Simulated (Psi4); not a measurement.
# RbBr (SMILES [Br][Rb]): MP2/def2-SVP (core potential, density fitting for correlation, ints tolerance 1e-08, sweep point 4)

Aim: the vertical electron affinity of RbBr at MP2/def2-SVP (core potential, density fitting for correlation, ints tolerance 1e-08, sweep point 4), from 2 runs. The job is set up through a Python script.

The results are computed with Psi4 1.11.

4 further runs of the same task are left out: 4 set aside as unsound or not needed.

## (1) The structure to begin with

RbBr: 2 atoms, total charge 0, spin state singlet. As SMILES, `[Br][Rb]`. The bond length is the measured one.

Bond lengths: Br1–Rb2 2.945 Å.

## (2) A single-point energy at MP2/def2-SVP (core potential, density fitting for correlation, ints tolerance 1e-08, sweep point 4)

The input, run.py:

```python
import psi4

psi4.set_memory('1600 MB')
psi4.set_num_threads(1)
psi4.set_output_file('run.log', False)

m = psi4.geometry("""
0 1
Br     0.00000000     0.00000000     0.00000000
Rb     0.00000000     0.00000000     5.56475967
units au
symmetry c1
""")

psi4.set_options(dict(basis='def2-SVP', puream=True, scf_type='direct', num_frozen_docc=9, ints_tolerance=1e-08, maxiter=60))

e_tot, wfn = psi4.energy("mp2", return_wfn=True)
print('E =', round(e_tot, 9))
for k, v in sorted(psi4.core.scalar_variables().items()):
    print(f'{k:45s} {v:18.10f}')
```

Started as:

```bash
$ python run.py
```

run.log:

```text
[...]
    !!!  WARNING: ECP capability is in beta. Please check occupations closely.  !!!
[...]
  Running in c1 symmetry.
[...]
  Nuclear repulsion =   56.606218180128522
[...]
  Multiplicity = 1
[...]
  Nalpha       = 22
  Nbeta        = 22
[...]
    Number of basis functions: 56
[...]
   @DF-RHF iter   1: -2595.72765291150336   -2.29525e+00   2.00694e-02 DIIS/ADIIS
[...]
   @RHF iter  15: -2595.99240070352971   -3.18323e-12   5.13538e-09 DIIS
[...]
    Orbital Energies [Eh]
    ---------------------
    Doubly Occupied:
       1A   -489.830422     2A    -64.998287     3A    -58.369532
       4A    -58.369532     5A    -58.369522     6A     -9.688334
       7A     -7.299796     8A     -7.299174     9A     -7.299174
      10A     -3.040900    11A     -3.040743    12A     -3.040743
      13A     -3.040426    14A     -3.040426    15A     -1.584397
      16A     -0.866309    17A     -0.819717    18A     -0.819717
      19A     -0.800578    20A     -0.311400    21A     -0.302607
      22A     -0.302607
[...]
  @RHF Final Energy: -2595.99240070352971
   => Energetics <=
    Nuclear Repulsion Energy =             56.6062181801285220
    One-Electron Energy =               -3740.1285453389609756
    Two-Electron Energy =                1087.5299264553027569
    Total Energy =                      -2595.9924007035297109
[...]
 Multipole Moments:
 ------------------------------------------------------------------------------------
     Multipole            Electronic (a.u.)      Nuclear  (a.u.)        Total (a.u.)
 ------------------------------------------------------------------------------------
 L = 1.  Multiply by 2.5417464519 to convert [e a0] to [Debye]
 Dipole X            :          0.0000000            0.0000000            0.0000000
 Dipole Y            :         -0.0000000            0.0000000           -0.0000000
 Dipole Z            :         81.3203544          -76.8205798            4.4997746
 Magnitude           :                                                    4.4997746
[...]
```

Standard output:

```text
E = -2596.27790666
CURRENT CORRELATION ENERGY                         -0.2855059564
CURRENT ENERGY                                  -2596.2779066599
CURRENT REFERENCE ENERGY                        -2595.9924007035
CUSTOM SCS-MP2 CORRELATION ENERGY                  -0.2638696622
CUSTOM SCS-MP2 TOTAL ENERGY                     -2596.2562703658
DD SOLVATION ENERGY                                 0.0000000000
HF KINETIC ENERGY                                2579.7749053502
HF POTENTIAL ENERGY                             -5175.7673060537
HF TOTAL ENERGY                                 -2595.9924007035
HF VIRIAL RATIO                                     2.0062863994
MP2 CORRELATION ENERGY                             -0.2855059564
MP2 DOUBLES ENERGY                                 -0.2855059564
MP2 OPPOSITE-SPIN CORRELATION ENERGY               -0.1946550116
MP2 SAME-SPIN CORRELATION ENERGY                   -0.0908509448
MP2 SINGLES ENERGY                                 -0.0000000000
MP2 TOTAL ENERGY                                -2596.2779066599
NUCLEAR REPULSION ENERGY                           56.6062181801
ONE-ELECTRON ENERGY                             -3740.1285453390
PCM POLARIZATION ENERGY                             0.0000000000
PE ENERGY                                           0.0000000000
SCF ITERATION ENERGY                            -2595.9924007035
SCF ITERATIONS                                     15.0000000000
SCF TOTAL ENERGY                                -2595.9924007035
SCS-MP2 CORRELATION ENERGY                         -0.2638696622
SCS-MP2 TOTAL ENERGY                            -2596.2562703658
TWO-ELECTRON ENERGY                              1087.5299264553
```

Run time: 3 s. Hardware: 1 thread of Intel Xeon Platinum 8375C at 2.90GHz (Ice Lake), shared host; peak memory 0.21 GiB.

## (3) The doublet anion at the same level

The input, calc.py:

```python
import psi4

psi4.set_memory('1600 MB')
psi4.set_num_threads(1)
psi4.core.set_output_file('psi4.out', False)

m = psi4.geometry("""
-1 2
Br     0.00000000     0.00000000     0.00000000
Rb     0.00000000     0.00000000     5.56475967
units au
symmetry c1
""")

psi4.set_options({
    'basis': 'def2-SVP',
    'reference': 'uhf',
    'puream': True,
    'scf_type': 'direct',
    'num_frozen_docc': 9,
    'ints_tolerance': 1e-08,
    'maxiter': 100,
})

e_tot, wfn = psi4.energy('mp2', return_wfn=True)
print(f'mp2 energy: {e_tot:.10f} Eh')
```

Started as:

```bash
$ python calc.py
```

psi4.out:

```text
[...]
    !!!  WARNING: ECP capability is in beta. Please check occupations closely.  !!!
[...]
  Running in c1 symmetry.
[...]
  Nuclear repulsion =   56.606218180128522
[...]
  Multiplicity = 2
[...]
  Nalpha       = 23
  Nbeta        = 22
[...]
    Number of basis functions: 56
[...]
   @DF-UHF iter   1: -2595.69772999850193   -2.26533e+00   2.02624e-02 DIIS/ADIIS
[...]
   @UHF iter  17: -2596.00610050109890   -3.18323e-12   9.25286e-09 DIIS
[...]
   @S^2 Observed:                7.501148597E-01
[...]
    Orbital Energies [Eh]
    ---------------------
    Alpha Occupied:
       1A   -489.727407     2A    -64.895287     3A    -58.266553
       4A    -58.266553     5A    -58.266510     6A     -9.585325
       7A     -7.196646     8A     -7.196276     9A     -7.196276
      10A     -2.937674    11A     -2.937657    12A     -2.937657
      13A     -2.937631    14A     -2.937631    15A     -1.435162
      16A     -0.757633    17A     -0.670132    18A     -0.670132
      19A     -0.658738    20A     -0.208879    21A     -0.201378
      22A     -0.201378    23A     -0.015434
    Alpha Virtual:
      24A      0.124046    25A      0.124046    26A      0.141049
[...]
  @UHF Final Energy: -2596.00610050109890
   => Energetics <=
    Nuclear Repulsion Energy =             56.6062181801285220
    One-Electron Energy =               -3745.0378518331663145
    Two-Electron Energy =                1092.4255331519391348
    Total Energy =                      -2596.0061005010984445
  UHF NO Occupations:
  HONO-2 :   21  A 1.9999879
  HONO-1 :   22  A 1.9999772
[...]
 Multipole Moments:
 ------------------------------------------------------------------------------------
     Multipole            Electronic (a.u.)      Nuclear  (a.u.)        Total (a.u.)
 ------------------------------------------------------------------------------------
 L = 1.  Multiply by 2.5417464519 to convert [e a0] to [Debye]
 Dipole X            :          0.0000000            0.0000000            0.0000000
 Dipole Y            :         -0.0000000            0.0000000           -0.0000000
 Dipole Z            :         75.0518877          -76.8205798           -1.7686921
 Magnitude           :                                                    1.7686921
[...]
```

On the terminal:

```text
mp2 energy: -2596.2945842538 Eh
```

It took 3.6 s on 1 thread of Intel Xeon Platinum 8375C at 2.90GHz (Ice Lake), shared host; peak memory 0.21 GiB.

## (4) What came out

At MP2/def2-SVP (core potential, density fitting for correlation, ints tolerance 1e-08, sweep point 4), 9 core orbitals frozen:

| quantity | value |
| --- | --- |
| singlet RbBr: total energy | -2596.27791 Eh |
| singlet RbBr: HOMO energy (Hartree–Fock orbitals) | -8.23 eV |
| singlet RbBr: LUMO energy (Hartree–Fock orbitals) | -0.33 eV |
| singlet RbBr: HOMO–LUMO gap (Hartree–Fock orbitals) | 7.91 eV |
| singlet RbBr: correlation energy (9 core orbitals frozen) | -285.5 mEh |
| doublet anion: total energy | -2596.29458 Eh |
| doublet anion: HOMO energy (Hartree–Fock orbitals) (highest over α and β) | -0.42 eV |
| doublet anion: LUMO energy (Hartree–Fock orbitals) (lowest over α and β) | 3.18 eV |
| doublet anion: correlation energy (9 core orbitals frozen) | -288.5 mEh |
| doublet anion: ⟨S²⟩ of the reference determinant | 0.750 |
| vertical electron affinity (to the doublet anion) | 0.454 eV |

In words: At fixed nuclei the extra electron is bound by 0.45 eV (43.8 kJ/mol). The basis has no diffuse functions, so the error can be as large as this value.
